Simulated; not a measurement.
**CsPbBr3: levels of theory**

Aim: for CsPbBr3, compare levels of theory; the runs are relaxing cell and atoms and single point.

Method: DFT PBEsol, scalar-relativistic, plane waves, PAW, and further levels as typed in the inputs.

## 1. The starting structure

Symmetry: Pm-3m, No. 221, cubic system. Conventional cell: a = 5.870 Å, b = 5.870 Å, c = 5.870 Å, α = 90.00°, β = 90.00°, γ = 90.00°. Around Cs (site symmetry m-3m) lie 12 Br at 4.15 Å. Around Pb (site symmetry m-3m) lie 6 Br at 2.94 Å. Around Br (site symmetry 4/mmm) lie 2 Pb at 2.94 Å and 4 Cs at 4.15 Å.

Structure file:

```cif
data_structure
_symmetry_space_group_name_H-M 'Pm-3m'
_symmetry_Int_Tables_number 221
_cell_length_a 5.8700
_cell_length_b 5.8700
_cell_length_c 5.8700
_cell_angle_alpha 90.000
_cell_angle_beta 90.000
_cell_angle_gamma 90.000
_cell_volume 202.26
loop_
_atom_site_label
_atom_site_type_symbol
_atom_site_symmetry_multiplicity
_atom_site_Wyckoff_symbol
_atom_site_fract_x
_atom_site_fract_y
_atom_site_fract_z
_atom_site_occupancy
Cs1 Cs 1 b 0.50000 0.50000 0.50000 1
Pb1 Pb 1 a 0.00000 0.00000 0.00000 1
Br1 Br 3 d 0.50000 0.00000 0.00000 1
```

## 2. Relaxing cell and atoms: CsPbBr3, no spin

Input file input.yaml:

```yaml
crystal:
  lattice:
    - [5.87, 0.0, 0.0]
    - [0.0, 5.87, 0.0]
    - [0.0, 0.0, 5.87]
  atoms:
    - { symbol: Cs, position: [0.5, 0.5, 0.5] }
    - { symbol: Pb, position: [0.0, 0.0, 0.0] }
    - { symbol: Br, position: [0.5, 0.0, 0.0] }
    - { symbol: Br, position: [0.0, 0.5, 0.0] }
    - { symbol: Br, position: [0.0, 0.0, 0.5] }
scf:
  occupations: { method: fixed }
output:
  forces: true
  stress: true
  eigenvalues: true
  write_density: true
  write_potential: true
  elf: true
  volumetric_format: npy
hamiltonian:
  xc: pbesol
relax:
  f_tol: 0.005
  max_steps: 60
  cell: { stress_tol: 0.03 }
kpoints:
  mp_grid: { grid: [6, 6, 6] }
```

Command:

```console
> dft run input.yaml --threads 8 --pin off --max-ram 24576MiB --backend cpu --events-out ev --progress --plain --runs-dir out
```

Output (excerpt; [...] marks lines left out):

```text
Warning: RAYON_NUM_THREADS=8 ignored (pool sized by the plan → 8); use --threads N
[...]
Pseudopotentials: kind: paw
Pseudopotential: Cs, paw, valence charge 9, recommended cutoff 420 eV (normal), Cs.paw
Pseudopotential: Pb, paw, valence charge 14, recommended cutoff 420 eV (normal), Pb.paw
Pseudopotential: Br, paw, valence charge 7, recommended cutoff 420 eV (normal), Br.paw
Functional definition: PBEsol
[...]
Crystal: 5 atoms, lattice volume = 202.262 Å³
Basis set: ecut = 420 eV, 3911 PW (Γ), exchange–correlation on 80×80×80 points (8 copies of the dense FFT grid, shifted against one another)
Bands: 27, of which v1, the nominal top of the filled ones, is band 22 counted from 1 (21 counted from 0)
Symmetry: 48 space group operations
Space group: Pm-3m (ITA 221), of the structure as read, at distance tolerance 5.9e-5 Å
k-points: 20 of 216
[...]
SCF iter   1: F=—  HF=-25556.476675 eV  |F-HF|=—  |Δ(HF+E_count)|=         —  Δρ=1.48e-3  dr2=6.91e-3  ethr=1.77e-3  ⟨swp⟩=5.1  Hψ=2297  notcnv=0  defer=45
[...]
relax step   1: F+E_penalty+E_count = -25556.47555285 eV  Δ(F+E_penalty+E_count) = +0.000e0 eV  max|allowed force component| = 6.173e-30 eV/Å  Δτ_max = 0.0000 Å  P = +0.023 GPa  Ω = 202.262 Å³  (6 SCF iters, dr2 threshold 1.00e-7 eV, accepted)
[...]
relax step   2: F+E_penalty+E_count = -25556.47555286 eV  Δ(F+E_penalty+E_count) = -4.067e-9 eV  max|allowed force component| = 7.139e-30 eV/Å  Δτ_max = 0.0000 Å  P = +0.023 GPa  Ω = 202.262 Å³  stress off target by 2.34e-2 GPa  SCF on the basis re-selected at this cell (its energy is not [...]
SCF converged after 5 iterations
Free energy (F): -25556.475553 eV
[...]
E sigma→0 (E₀):  -25556.475553 eV
Fermi energy:    3.722306 eV
[...]
--- Forces (eV/Å), atoms counted from 1 ---
  atom   1  Cs     0.00000000    -0.00000000    -0.00000000
  atom   2  Pb    -0.00000000     0.00000000     0.00000000
  atom   3  Br     0.00000000    -0.00000000     0.00000000
  atom   4  Br     0.00000000    -0.00000000     0.00000000
  atom   5  Br     0.00000000     0.00000000    -0.00000000
[...]
--- Stress (GPa, compression-positive) ---
        0.023363       0.000000       0.000000
        0.000000       0.023363       0.000000
        0.000000       0.000000       0.023363
  P = ⅓ Tr σ = 0.0234 GPa (0.234 kbar)
--- Band table (eV; the first three rows and the last of 20) ---
  k-point 0: bands = ["-17.7367", "-13.1192", "-13.1192", "-12.9468", "-12.9468", "-12.9468", "-11.1286", "-10.3930", "-10.3930", "-4.5092", "-4.5092", "-4.5092", "-3.3047", "-0.6707", "-0.6707", "-0.6707", "1.5419", "1.5419", "1.5419", "1.6621", "1.6621", "1.6621", "6.5938", "7.7350", [...]
--- Relaxed structure (1 steps of the walk, 1 accepted, 1 SCFs on fresh bases) ---
  F+E_penalty+E_count = -25556.47555286 eV   max|allowed force component| = 7.139e-30 eV/Å   (the final SCF, on the basis selected at the relaxed cell)
  cell:  # Å, volume = 202.2620 Å³
    - [5.87, 0.0, 0.0]
    - [0.0, 5.87, 0.0]
    - [0.0, 0.0, 5.87]
  atoms:
    - { symbol: Cs, position: [0.5, 0.5, 0.5] }
    - { symbol: Pb, position: [0.0, 0.0, 0.0] }
    - { symbol: Br, position: [0.5, 0.0, 0.0] }
    - { symbol: Br, position: [0.0, 0.5, 0.0] }
    - { symbol: Br, position: [0.0, 0.0, 0.5] }
```

Run time: 1.4 s. Hardware: 8 threads of Intel Xeon 6975P-C (Granite Rapids), shared host; peak memory 0.74 GiB.

The steps of the relaxation:

```
step  E - E(step 1) (eV/cell)  largest force component (eV/Å)  pressure (GPa)  volume (Å³)
   1                   0.0000                          0.0000            0.02       202.26
   2                   0.0000                          0.0000            0.02       202.26
```

Step 1 is the start. Step 2 repeats the geometry before it on a plane-wave basis chosen anew for that cell, so its energy need not be comparable with the rows above.

|  | before | after | change |
| --- | --- | --- | --- |
| a (Å) | 5.870 | 5.870 | 0.0 % |
| b (Å) | 5.870 | 5.870 | 0.0 % |
| c (Å) | 5.870 | 5.870 | 0.0 % |
| volume (Å³/atom) | 40.45 | 40.45 | 0.0 % |
| shortest distance (Å) | 2.935 | 2.935 | 0.0 % |
| space group (0.01 Å) | Pm-3m | Pm-3m | same |

The run keeps the 48 symmetry operations of the start, so it could not have lowered the symmetry.

## 3. Single point: HSE06, mesh 4×4×4

It takes the final geometry of step 2.

Input file input.yaml:

```yaml
crystal:
  lattice:
    - [5.87, 0.0, 0.0]
    - [0.0, 5.87, 0.0]
    - [0.0, 0.0, 5.87]
  atoms:
    - { symbol: Cs, position: [0.5, 0.5, 0.5] }
    - { symbol: Pb, position: [0.0, 0.0, 0.0] }
    - { symbol: Br, position: [0.5, 0.0, 0.0] }
    - { symbol: Br, position: [0.0, 0.5, 0.0] }
    - { symbol: Br, position: [0.0, 0.0, 0.5] }
scf:
  occupations: { method: gaussian, width: 0.01 }
output:
  eigenvalues: true
hamiltonian:
  xc: hse06
kpoints:
  mp_grid: { grid: [4, 4, 4] }
```

Command:

```console
> dft run input.yaml --threads 8 --pin off --max-ram 24576MiB --backend cpu --events-out ev --progress --plain --runs-dir out
```

Output (excerpt; [...] marks lines left out):

```text
Warning: RAYON_NUM_THREADS=8 ignored (pool sized by the plan → 8); use --threads N
[...]
[... 4 set-up lines as earlier in the session ...]
Functional definition: HSE06
[...]
Crystal: 5 atoms, lattice volume = 202.262 Å³
Basis set: ecut = 420 eV, 3911 PW (Γ)
Bands: 27, of which v1, the nominal top of the filled ones, is band 22 counted from 1 (21 counted from 0)
[... 2 set-up lines as earlier in the session ...]
k-points: 10 of 64
[...]
SCF iter   1: F=—  HF=-25933.170348 eV  |F-HF|=—  |Δ(HF+E_count)|=         —  Δρ=8.65e-4  dr2=1.43e-3  ethr=1.77e-3  ⟨swp⟩=17.1  Hψ=1273  notcnv=3
[...]
SCF 1 stopped early in 2 iterations: F = -25933.172641 eV  dr2 = 1.31e-4
[...]
Frozen-core exchange: fock
[...]
SCF 2 stopped early in 5 iterations: F = -25947.595838 eV  dr2 = 4.81e-6
hybrid outer 1: dexx = +9.196e-3 eV, tail = 4.00e-5 eV
[...]
Frozen-core exchange: fock
[...]
SCF iter   3: F=-25947.596441 eV  HF=-25947.596441 eV  |F-HF|=1.54e-8  |Δ(HF+E_count)|=   3.60e-8  Δρ=4.75e-6  dr2=6.86e-8  ethr=3.93e-10  ⟨swp⟩=3.7  Hψ=654  notcnv=0
[...]
hybrid outer 2: dexx = +4.386e-7 eV, tail = 1.52e-7 eV, Δε = 3.72e-3 eV (about 2.50e-4 eV left of the loop's levels)
hybrid SCF converged: 2 outer / 8 inner (+2 warm-up), last move |dexx| = 4.39e-7 eV, tail = 1.52e-7 eV
Stability not checked: this state was not tested for a lower state beside it, because the functional holds exact exchange (a hybrid, or Hartree-Fock), whose exchange loop this test does not read (fock_operator; see scf.lower_state_search)
Free energy (F): -25947.596441 eV
Frozen-core exchange: fock
[...]
E sigma→0 (E₀):  -25947.596441 eV
Fermi energy:    4.526472 eV
[...]
--- Band table (eV; the first three rows and the last of 10) ---
[... band rows left out ...]
[...]
```

Run time: 8.7 s. Hardware: 8 threads of Intel Xeon 6975P-C (Granite Rapids), shared host; peak memory 4.1 GiB.

## 4. Single point: HSE06 with spin-orbit coupling

It takes the final geometry of step 2.

input.yaml, as its differences from that of step 3:

```diff
@@ -17,2 +17,5 @@
   xc: hse06
+magnetization:
+  noncollinear: true
+  spin_orbit: true
 kpoints:
```

Command:

```console
> dft run input.yaml --threads 8 --pin off --max-ram 24576MiB --backend cpu --events-out ev --progress --plain --runs-dir out
```

Output (excerpt; [...] marks lines left out):

```text
Warning: RAYON_NUM_THREADS=8 ignored (pool sized by the plan → 8); use --threads N
[...]
Pseudopotentials: kind: paw_fr
Pseudopotential: Cs, paw_fr, valence charge 9, recommended cutoff 420 eV (normal), Cs.paw#standard-fr
Pseudopotential: Pb, paw_fr, valence charge 14, recommended cutoff 420 eV (normal), Pb.paw#standard-fr
Pseudopotential: Br, paw_fr, valence charge 7, recommended cutoff 420 eV (normal), Br.paw#standard-fr
[... 1 set-up line as earlier in the session ...]
[...]
non-collinear run that drives no moment, with spin-orbit: no starting moment large enough to seed its density (crystal.atoms[].spin), no starting occupations that ask for one, no magnetisation constraint and no magnetic field, so the semilocal B_xc is pinned to zero
Crystal: 5 atoms, lattice volume = 202.262 Å³
Basis set: ecut = 420 eV, 3911 PW (Γ)
Bands: 54, of which v1, the nominal top of the filled ones, is band 44 counted from 1 (43 counted from 0)
[...]
hybrid outer 2: dexx = +4.870e-7 eV, tail = 1.48e-7 eV, Δε = 5.48e-3 eV (about 3.51e-4 eV left of the loop's levels)
hybrid SCF converged: 2 outer / 10 inner (+7 warm-up), last move |dexx| = 4.87e-7 eV, tail = 1.48e-7 eV
Magnetization: |M| = 0.0000 μB,  M = (+0.0000, +0.0000, +0.0000) μB
Absolute magnetization: 0.0000 μB (∫|m|)
  site 0: m = (+0.0000, +0.0000, +0.0000) μB, |m| = 0.0000 μB  (R = 1.71 Å)
  site 1: m = (+0.0000, +0.0000, +0.0000) μB, |m| = 0.0000 μB  (R = 1.21 Å)
  site 2: m = (+0.0000, +0.0000, +0.0000) μB, |m| = 0.0000 μB  (R = 1.21 Å)
  site 3: m = (+0.0000, +0.0000, +0.0000) μB, |m| = 0.0000 μB  (R = 1.21 Å)
  site 4: m = (+0.0000, +0.0000, +0.0000) μB, |m| = 0.0000 μB  (R = 1.21 Å)
Free energy (F): -25954.175662 eV
Frozen-core exchange: fock
[...]
E sigma→0 (E₀):  -25954.175662 eV
Fermi energy:    3.937445 eV
[...]
--- Band table (eV; the first three rows and the last of 10) ---
[...]
```

Run time: 51 s. Hardware: 8 threads of Intel Xeon 6975P-C (Granite Rapids), shared host; peak memory 9.7 GiB.

## 5. The runs side by side

```
step                           level  k mesh  volume (Å³/atom)  pressure (GPa)  energy (eV)  gap on the mesh (eV)   time
   2                          PBEsol   6×6×6             40.45             0.0   -25556.476                  1.43  1.4 s
   3                           HSE06   4×4×4             40.45             n/a   -25947.596                  2.11  8.7 s
   4  HSE06 with spin-orbit coupling   4×4×4             40.45             n/a   -25954.176                  0.80   51 s
```

Totals of different systems or levels have different zeros; only balanced differences at one level mean anything.

```
            quantity                                                                      value
relaxed cell, step 2  a = 5.870 Å, b = 5.870 Å, c = 5.870 Å, α = 90.00°, β = 90.00°, γ = 90.00°
```

In words: The rows set the runs side by side; convergence of the settings was not tested in this session.
